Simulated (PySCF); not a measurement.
# C5H9NO: NMR shifts, electronic excitations and K edges in gas and solvents

Aim: compute the NMR shifts, electronic excitations and K edges of C5H9NO (`CN(C)/C=C/C=O`), and see what a dielectric continuum does where one was used.

The runs use PySCF 2.14.0, with density-fitted response routines of our own; the level of theory stands in each step. All values are computed, except where a source is named. Atoms are numbered from 0 throughout.

### 1 The molecule as given

16 atoms, charge 0, multiplicity 1; geometry from: GFN2-xTB.

Bonds of the start (Å): C0–N1 1.44, N1–C2 1.44, N1–C3 1.34, C3–C4 1.36, C4–C5 1.43, C5–O6 1.22, C0–H7 1.09, C0–H8 1.09, C0–H9 1.09, C2–H10 1.09, C2–H11 1.09, C2–H12 1.10, C3–H13 1.08, C4–H14 1.08, C5–H15 1.11.

### 2 Relaxing the molecule at PBE0-D3(BJ)/def2-SVP

What the job is given:

```
{"job": {"xc": "PBE0", "basis": "def2-SVP", "d3": "d3bj", "grid": 1, "kind": "geom"}, "charge": 0, "multiplicity": 1}
C     -1.319367     1.185333     0.133603
N     -0.772900    -0.147032     0.074475
C     -1.726414    -1.224118     0.124278
C      0.542624    -0.375972     0.176864
C      1.551805     0.523576     0.299871
C      2.905614     0.050923     0.351703
O      3.262905    -1.110260     0.287687
H     -1.438720     1.526179     1.167246
H     -0.663488     1.879290    -0.388375
H     -2.294920     1.196238    -0.351441
H     -2.420890    -1.152606    -0.717379
H     -1.212524    -2.181233     0.073216
H     -2.305821    -1.187629     1.052751
H      0.837226    -1.417875     0.136247
H      1.388596     1.586256     0.369978
H      3.658674     0.857876     0.465349
```

Run with:

```sh
OMP_NUM_THREADS=1 python probes_run.py task.json out
```

One launch serves the whole session: the jobs run in the order shown.

The log of the run:

```text
step   0  E = -325.29028113  max force = 0.010182
step   1  E = -325.29152535  max force = 0.002123
step   2  E = -325.29154407  max force = 0.000840
step   3  E = -325.29153844  max force = 0.000938
step   4  E = -325.29155651  max force = 0.000704
step   5  E = -325.29156960  max force = 0.000675
step   6  E = -325.29158012  max force = 0.000504
step   7  E = -325.29159124  max force = 0.000935
step   8  E = -325.29160565  max force = 0.000577
step   9  E = -325.29160706  max force = 0.000452
step  10  E = -325.29161198  max force = 0.000466
step  11  E = -325.29161498  max force = 0.000369
optimisation converged
```

Run time: 4.5 min. Hardware: 1 thread, shared host.

Along the way:

```
step  energy from step 0 (eV)  largest force component (eV/Å)
   0                   0.0000                          0.5236
   1                  -0.0339                          0.1092
   2                  -0.0344                          0.0432
   3                  -0.0342                          0.0482
   4                  -0.0347                          0.0362
   5                  -0.0351                          0.0347
   6                  -0.0353                          0.0259
   7                  -0.0356                          0.0481
   8                  -0.0360                          0.0297
   9                  -0.0361                          0.0232
  10                  -0.0362                          0.0240
  11                  -0.0363                          0.0190
```

Close pairs (by a distance rule), those that changed most:

```
  bond  before (Å)  after (Å)  change (Å)
 C4–C5       1.435      1.453      +0.018
C4–H14       1.077      1.091      +0.014
 C0–H8       1.088      1.101      +0.013
C3–H13       1.084      1.096      +0.013
C5–H15       1.110      1.121      +0.011
 C0–H7       1.095      1.105      +0.010
C2–H12       1.095      1.105      +0.010
C2–H11       1.088      1.098      +0.010
```

The next job starts from the end point, and lists it.

```
                         at the end point                value
  point group (found at 0.08 Å tolerance)                   C1
rotational constants (GHz, main isotopes)  6.298, 1.351, 1.129
                        dipole moment (D)                 5.56
```

### 3 NMR shieldings: PBE0/pcSseg-1 in acetone

What the job is given:

```
{"job": {"kind": "nmr", "xc": "PBE0", "basis": "pcSseg-1", "solvent": "acetone", "pop": true}, "charge": 0, "multiplicity": 1}
C     -1.052843     1.168027    -0.108190
N     -0.486605    -0.156315    -0.110265
C     -1.388279    -1.280275    -0.082224
C      0.837203    -0.322099     0.060622
C      1.791473     0.641420     0.216023
C      3.176559     0.225925     0.353739
O      3.577560    -0.922230     0.338130
H     -1.018724     1.630186     0.895216
H     -0.501446     1.821958    -0.801675
H     -2.099693     1.123277    -0.435780
H     -2.100178    -1.234264    -0.922521
H     -0.815951    -2.212869    -0.169159
H     -1.969455    -1.321404     0.856989
H      1.190119    -1.359740     0.066664
H      1.559445     1.707275     0.251996
H      3.901885     1.069982     0.487516
```

Method: GIAO PBE0/pcSseg-1 NMR shielding, non-relativistic, IEF-PCM acetone.

The log of the run:

```text
coarse grid: 13160 points
cycle   1  E = -325.3184733009  dE =  9.357e-01  |g| = 7.843e-01  |ddm| = 3.461e+00
cycle   2  E = -324.9822747459  dE =  3.362e-01  |g| = 1.506e+00  |ddm| = 2.751e+00
cycle   3  E = -325.4388348344  dE = -4.566e-01  |g| = 1.297e-01  |ddm| = 2.121e+00
cycle   4  E = -325.4423203699  dE = -3.486e-03  |g| = 5.906e-02  |ddm| = 1.693e-01
cycle   5  E = -325.4431409073  dE = -8.205e-04  |g| = 1.583e-02  |ddm| = 5.938e-02
cycle   6  E = -325.4431909045  dE = -5.000e-05  |g| = 6.107e-03  |ddm| = 1.552e-02
cycle   7  E = -325.4431983730  dE = -7.469e-06  |g| = 2.247e-03  |ddm| = 5.997e-03
final grid: 126592 points
cycle   8  E = -325.4939640942  dE = -2.172e-05  |g| = 1.286e-02  |ddm| = 3.667e-02
cycle   9  E = -325.4938941762  dE =  6.992e-05  |g| = 2.288e-02  |ddm| = 3.340e-02
cycle  10  E = -325.4939991788  dE = -1.050e-04  |g| = 2.146e-03  |ddm| = 2.255e-02
cycle  11  E = -325.4940001572  dE = -9.784e-07  |g| = 1.745e-04  |ddm| = 1.785e-03
cycle  12  E = -325.4940001604  dE = -3.243e-09  |g| = 1.553e-04  |ddm| = 2.751e-04
cycle  13  E = -325.4940001655  dE = -5.044e-09  |g| = 3.645e-05  |ddm| = 1.155e-04
cycle  14  E = -325.4940001657  dE = -2.467e-10  |g| = 1.270e-05  |ddm| = 3.999e-05
converged SCF energy = -325.4940001657

GIAO shielding tensors (ppm)
atom      isotropic    diamagn.    paramagn.     s11        s22        s33       span
  0 C      148.142     247.971     -99.829    126.938    133.566    183.922     56.984
  1 N      150.229     331.412    -181.183     64.190    189.381    197.116    132.926
  2 C      139.296     245.871    -106.575    106.346    126.286    185.256     78.910
  3 C       27.690     256.053    -228.363    -66.729     20.795    129.002    195.731
  4 C       84.538     259.160    -174.621      2.079    102.847    148.690    146.610
  5 C       -4.536     241.888    -246.424    -95.334    -18.156     99.881    195.215
  6 O     -157.345     406.483    -563.827   -593.275   -269.095    390.335    983.610
  7 H       28.533      30.479      -1.946     25.088     25.783     34.728      9.641
  8 H       28.375      31.022      -2.647     24.586     26.539     34.000      9.414
  9 H       28.464      29.881      -1.417     23.899     27.570     33.924     10.026
 10 H       28.134      29.129      -0.995     24.133     26.053     34.217     10.083
 11 H       28.154      29.959      -1.805     23.965     26.999     33.497      9.532
 12 H       28.003      29.102      -1.099     24.237     25.495     34.277     10.041
 13 H       23.591      33.167      -9.576     20.279     22.472     28.021      7.742
 14 H       26.215      33.878      -7.663     23.001     24.948     30.697      7.695
 15 H       22.162      24.787      -2.624     19.704     21.974     24.808      5.103
```

Run time: 57 s. Hardware: 1 thread, shared host.

The references, computed at this level on geometries of the same kind, shield at (ppm): 1H TMS 31.24, 13C TMS 185.4, 15N NH3 268.4, 17O H2O 342.8. Their shielding less the atom's gives the shift. The references are single molecules in the same continuum, so shifts against H2O, NH3, PH3, H3PO4 or CFCl3 are not on the usual liquid scales and can be off by tens of ppm. Atoms listed in one row are averaged.

```
                    atoms                                                  environment  σ (ppm)  δ (ppm)
                       C5                                     aldehyde carbonyl carbon     -4.5    190.0
                       C3                               alkene carbon bearing nitrogen     27.7    157.7
                       C4                β carbon of an enol-ether or enamine type C=C     84.5    100.9
                   C0, C2                                    methyl carbon bonded to N    143.7     41.7
                      H15                      hydrogen on an aldehyde carbonyl carbon    22.16     9.08
                      H13                hydrogen on an alkene carbon bearing nitrogen    23.59     7.65
                      H14  hydrogen on a β carbon of an enol-ether or enamine type C=C    26.22     5.03
H7, H8, H9, H10, H11, H12                      hydrogen on a methyl carbon bonded to N    28.28     2.96
                       N1                                             enamine nitrogen    150.2    118.2
                       O6                                              aldehyde oxygen   -157.3    500.1
```

Charges from the same density, by scheme (e):

```
 atoms  Mulliken    IAO  Hirshfeld  ESP fit
C0, C2     -0.08  -0.31      -0.05    -0.40
    N1     -0.64  -0.10      -0.01     0.09
    C3      0.27   0.02       0.03     0.10
    C4     -0.43  -0.36      -0.15    -0.65
    C5      0.27   0.23       0.07     0.50
    O6     -0.48  -0.53      -0.33    -0.61
```

Mayer bond orders: C0–N1 0.94, N1–C2 0.94, N1–C3 1.24, C3–C4 1.51, C4–C5 1.19, C5–O6 1.85.

### 4 Nuclear shieldings: PBE0/pcSseg-1 in chloroform

The job, as its differences from that of step 3:

```diff
@@ -1,2 +1,2 @@
-{"job": {"kind": "nmr", "xc": "PBE0", "basis": "pcSseg-1", "solvent": "acetone", "pop": true}, "charge": 0, "multiplicity": 1}
+{"job": {"kind": "nmr", "xc": "PBE0", "basis": "pcSseg-1", "solvent": "chloroform", "pop": false}, "charge": 0, "multiplicity": 1}
 C     -1.052843     1.168027    -0.108190
```

Method: GIAO PBE0/pcSseg-1 NMR shielding, non-relativistic, IEF-PCM chloroform.

The log of the run:

```text
coarse grid: 13160 points
cycle   1  E = -325.3108561096  dE =  9.432e-01  |g| = 7.899e-01  |ddm| = 3.461e+00
cycle   2  E = -324.9365004731  dE =  3.744e-01  |g| = 1.561e+00  |ddm| = 2.930e+00
cycle   3  E = -325.4351255737  dE = -4.986e-01  |g| = 1.340e-01  |ddm| = 2.281e+00
cycle   4  E = -325.4387964632  dE = -3.671e-03  |g| = 6.446e-02  |ddm| = 1.812e-01
cycle   5  E = -325.4397664178  dE = -9.700e-04  |g| = 1.807e-02  |ddm| = 6.635e-02
cycle   6  E = -325.4398311721  dE = -6.475e-05  |g| = 6.858e-03  |ddm| = 1.762e-02
cycle   7  E = -325.4398406934  dE = -9.521e-06  |g| = 2.414e-03  |ddm| = 6.733e-03
final grid: 126592 points
cycle   8  E = -325.4906197144  dE = -1.955e-05  |g| = 1.329e-02  |ddm| = 3.654e-02
cycle   9  E = -325.4905390717  dE =  8.064e-05  |g| = 2.418e-02  |ddm| = 3.561e-02
cycle  10  E = -325.4906570951  dE = -1.180e-04  |g| = 2.221e-03  |ddm| = 2.433e-02
cycle  11  E = -325.4906581436  dE = -1.049e-06  |g| = 1.957e-04  |ddm| = 1.858e-03
cycle  12  E = -325.4906581478  dE = -4.131e-09  |g| = 1.720e-04  |ddm| = 3.123e-04
cycle  13  E = -325.4906581540  dE = -6.225e-09  |g| = 3.730e-05  |ddm| = 1.306e-04
cycle  14  E = -325.4906581542  dE = -2.703e-10  |g| = 1.259e-05  |ddm| = 4.185e-05
converged SCF energy = -325.4906581542

GIAO shielding tensors (ppm)
atom      isotropic    diamagn.    paramagn.     s11        s22        s33       span
  0 C      148.218     247.902     -99.684    127.096    133.595    183.962     56.866
  1 N      154.666     331.502    -176.836     71.329    195.616    197.054    125.724
  2 C      139.256     245.838    -106.582    106.200    126.456    185.111     78.912
  3 C       28.192     256.260    -228.069    -66.176     21.976    128.775    194.951
  4 C       84.407     259.245    -174.837      2.458    102.566    148.198    145.740
  5 C       -3.857     241.636    -245.493    -95.393    -15.714     99.537    194.931
  6 O     -173.594     405.976    -579.570   -624.084   -285.946    389.248   1013.332
  7 H       28.575      30.531      -1.956     25.132     25.822     34.772      9.640
  8 H       28.401      31.062      -2.662     24.636     26.532     34.035      9.399
  9 H       28.565      29.997      -1.432     24.012     27.662     34.021     10.009
 10 H       28.197      29.225      -1.027     24.193     26.109     34.290     10.097
 11 H       28.191      30.009      -1.817     24.024     27.011     33.539      9.515
 12 H       28.053      29.181      -1.128     24.273     25.544     34.342     10.069
 13 H       23.628      33.120      -9.492     20.291     22.585     28.007      7.715
 14 H       26.315      33.984      -7.669     23.000     25.092     30.853      7.852
 15 H       22.145      24.715      -2.570     19.735     21.915     24.786      5.051
```

Wall time 49 s (1 thread, shared host).

This run: δ C5 189.0, C3 157.0, C4 100.8, C0 41.4, H15 9.10, H13 7.62 ppm (means over like atoms).

### 5 NMR shieldings: PBE0/pcSseg-1 in dichloromethane

The job, as its differences from that of step 4:

```diff
@@ -1,2 +1,2 @@
-{"job": {"kind": "nmr", "xc": "PBE0", "basis": "pcSseg-1", "solvent": "chloroform", "pop": false}, "charge": 0, "multiplicity": 1}
+{"job": {"kind": "nmr", "xc": "PBE0", "basis": "pcSseg-1", "solvent": "dichloromethane", "pop": false}, "charge": 0, "multiplicity": 1}
 C     -1.052843     1.168027    -0.108190
```

With the program's defaults for keys left out, this is: GIAO PBE0/pcSseg-1 NMR shielding, non-relativistic, IEF-PCM dichloromethane.

The log of the run:

```text
coarse grid: 13160 points
cycle   1  E = -325.3154433312  dE =  9.387e-01  |g| = 7.865e-01  |ddm| = 3.461e+00
cycle   2  E = -324.9646248378  dE =  3.508e-01  |g| = 1.528e+00  |ddm| = 2.820e+00
cycle   3  E = -325.4373262040  dE = -4.727e-01  |g| = 1.314e-01  |ddm| = 2.183e+00
cycle   4  E = -325.4408877896  dE = -3.562e-03  |g| = 6.111e-02  |ddm| = 1.739e-01
cycle   5  E = -325.4417638870  dE = -8.761e-04  |g| = 1.668e-02  |ddm| = 6.208e-02
cycle   6  E = -325.4418192090  dE = -5.532e-05  |g| = 6.408e-03  |ddm| = 1.631e-02
cycle   7  E = -325.4418274687  dE = -8.260e-06  |g| = 2.315e-03  |ddm| = 6.290e-03
final grid: 126592 points
cycle   8  E = -325.4925987541  dE = -2.086e-05  |g| = 1.303e-02  |ddm| = 3.662e-02
cycle   9  E = -325.4925246703  dE =  7.408e-05  |g| = 2.340e-02  |ddm| = 3.427e-02
cycle  10  E = -325.4926347513  dE = -1.101e-04  |g| = 2.176e-03  |ddm| = 2.325e-02
cycle  11  E = -325.4926357571  dE = -1.006e-06  |g| = 1.825e-04  |ddm| = 1.813e-03
cycle  12  E = -325.4926357607  dE = -3.530e-09  |g| = 1.620e-04  |ddm| = 2.888e-04
cycle  13  E = -325.4926357662  dE = -5.499e-09  |g| = 3.677e-05  |ddm| = 1.214e-04
cycle  14  E = -325.4926357664  dE = -2.569e-10  |g| = 1.261e-05  |ddm| = 4.065e-05
converged SCF energy = -325.4926357664

GIAO shielding tensors (ppm)
atom      isotropic    diamagn.    paramagn.     s11        s22        s33       span
  0 C      148.175     247.943     -99.768    127.007    133.577    183.941     56.934
  1 N      152.053     331.450    -179.397     67.115    192.074    196.970    129.855
  2 C      139.280     245.857    -106.577    106.285    126.358    185.197     78.912
  3 C       27.882     256.137    -228.254    -66.515     21.251    128.911    195.426
  4 C       84.493     259.197    -174.704      2.244    102.751    148.484    146.240
  5 C       -4.261     241.784    -246.045    -95.344    -17.175     99.737    195.081
  6 O     -163.928     406.275    -570.203   -605.738   -275.934    389.888    995.626
  7 H       28.551      30.501      -1.950     25.106     25.799     34.746      9.640
  8 H       28.386      31.039      -2.653     24.607     26.536     34.015      9.408
  9 H       28.506      29.929      -1.423     23.945     27.608     33.964     10.019
 10 H       28.160      29.168      -1.008     24.158     26.076     34.247     10.089
 11 H       28.168      29.978      -1.810     23.988     27.003     33.514      9.526
 12 H       28.024      29.135      -1.111     24.252     25.515     34.304     10.052
 13 H       23.605      33.147      -9.542     20.283     22.518     28.015      7.732
 14 H       26.258      33.924      -7.666     23.002     25.009     30.762      7.760
 15 H       22.156      24.758      -2.602     19.717     21.951     24.799      5.082
```

Run time: 50 s. Hardware: 1 thread, shared host.

This run: δ C5 189.6, C3 157.4, C4 100.8, C0 41.6, H15 9.09, H13 7.64 ppm (means over like atoms).

### 6 Nuclear shieldings: WP04/pcSseg-1 in chloroform

The job, as its differences from that of step 5:

```diff
@@ -1,2 +1,2 @@
-{"job": {"kind": "nmr", "xc": "PBE0", "basis": "pcSseg-1", "solvent": "dichloromethane", "pop": false}, "charge": 0, "multiplicity": 1}
+{"job": {"kind": "nmr", "xc": "WP04", "basis": "pcSseg-1", "solvent": "chloroform", "pop": false}, "charge": 0, "multiplicity": 1}
 C     -1.052843     1.168027    -0.108190
```

Level: GIAO WP04/pcSseg-1 NMR shielding, non-relativistic, IEF-PCM chloroform.

The log of the run:

```text
coarse grid: 13160 points
cycle   1  E = -333.2256347350  dE =  8.421e-01  |g| = 1.108e+00  |ddm| = 3.530e+00
cycle   2  E = -332.3143444791  dE =  9.113e-01  |g| = 2.251e+00  |ddm| = 4.276e+00
cycle   3  E = -333.4285970777  dE = -1.114e+00  |g| = 3.753e-01  |ddm| = 3.763e+00
cycle   4  E = -333.4581637875  dE = -2.957e-02  |g| = 1.410e-01  |ddm| = 4.430e-01
cycle   5  E = -333.4623318675  dE = -4.168e-03  |g| = 6.038e-02  |ddm| = 1.445e-01
cycle   6  E = -333.4631144996  dE = -7.826e-04  |g| = 1.956e-02  |ddm| = 5.735e-02
cycle   7  E = -333.4631897374  dE = -7.524e-05  |g| = 6.874e-03  |ddm| = 1.684e-02
cycle   8  E = -333.4632005744  dE = -1.084e-05  |g| = 1.098e-03  |ddm| = 6.200e-03
cycle   9  E = -333.4632008574  dE = -2.830e-07  |g| = 3.392e-04  |ddm| = 1.521e-03
final grid: 126592 points
cycle  10  E = -333.5384276812  dE = -5.614e-05  |g| = 9.710e-03  |ddm| = 4.852e-02
cycle  11  E = -333.5383854881  dE =  4.219e-05  |g| = 1.729e-02  |ddm| = 2.106e-02
cycle  12  E = -333.5384470292  dE = -6.154e-05  |g| = 3.719e-03  |ddm| = 1.640e-02
cycle  13  E = -333.5384497344  dE = -2.705e-06  |g| = 2.632e-04  |ddm| = 3.180e-03
cycle  14  E = -333.5384497437  dE = -9.289e-09  |g| = 1.716e-04  |ddm| = 3.335e-04
cycle  15  E = -333.5384497505  dE = -6.848e-09  |g| = 4.070e-05  |ddm| = 1.488e-04
cycle  16  E = -333.5384497509  dE = -3.608e-10  |g| = 1.914e-05  |ddm| = 4.888e-05
converged SCF energy = -333.5384497509

GIAO shielding tensors (ppm)
atom      isotropic    diamagn.    paramagn.     s11        s22        s33       span
  0 C      134.649     248.507    -113.859    113.902    120.258    169.785     55.884
  1 N      137.750     333.230    -195.480     58.389    176.435    178.425    120.036
  2 C      126.435     246.484    -120.049     95.842    112.967    170.496     74.654
  3 C       15.882     257.366    -241.484    -79.852     10.675    116.822    196.674
  4 C       70.770     259.752    -188.982    -12.502     86.677    138.135    150.637
  5 C      -14.500     243.292    -257.792   -109.247    -22.058     87.806    197.053
  6 O     -159.907     407.643    -567.550   -580.202   -278.337    378.818    959.020
  7 H       28.883      31.235      -2.352     25.749     26.306     34.593      8.845
  8 H       28.747      31.811      -3.065     25.224     27.078     33.938      8.714
  9 H       28.970      30.259      -1.288     24.736     28.122     34.053      9.317
 10 H       28.589      29.522      -0.933     24.886     26.656     34.225      9.338
 11 H       28.602      30.633      -2.031     24.705     27.516     33.584      8.878
 12 H       28.447      29.612      -1.166     24.921     26.128     34.291      9.370
 13 H       24.230      34.224      -9.993     21.019     22.973     28.700      7.681
 14 H       26.786      34.892      -8.106     23.563     25.470     31.326      7.762
 15 H       22.861      24.852      -1.991     20.701     22.727     25.155      4.454
```

Run time: 52 s. Hardware: 1 thread, shared host.

This run: δ C5 187.6, C3 157.2, C4 102.3, C0 42.6, H15 8.69, H13 7.32 ppm (means over like atoms).

(Continued in part 2 of 2.)
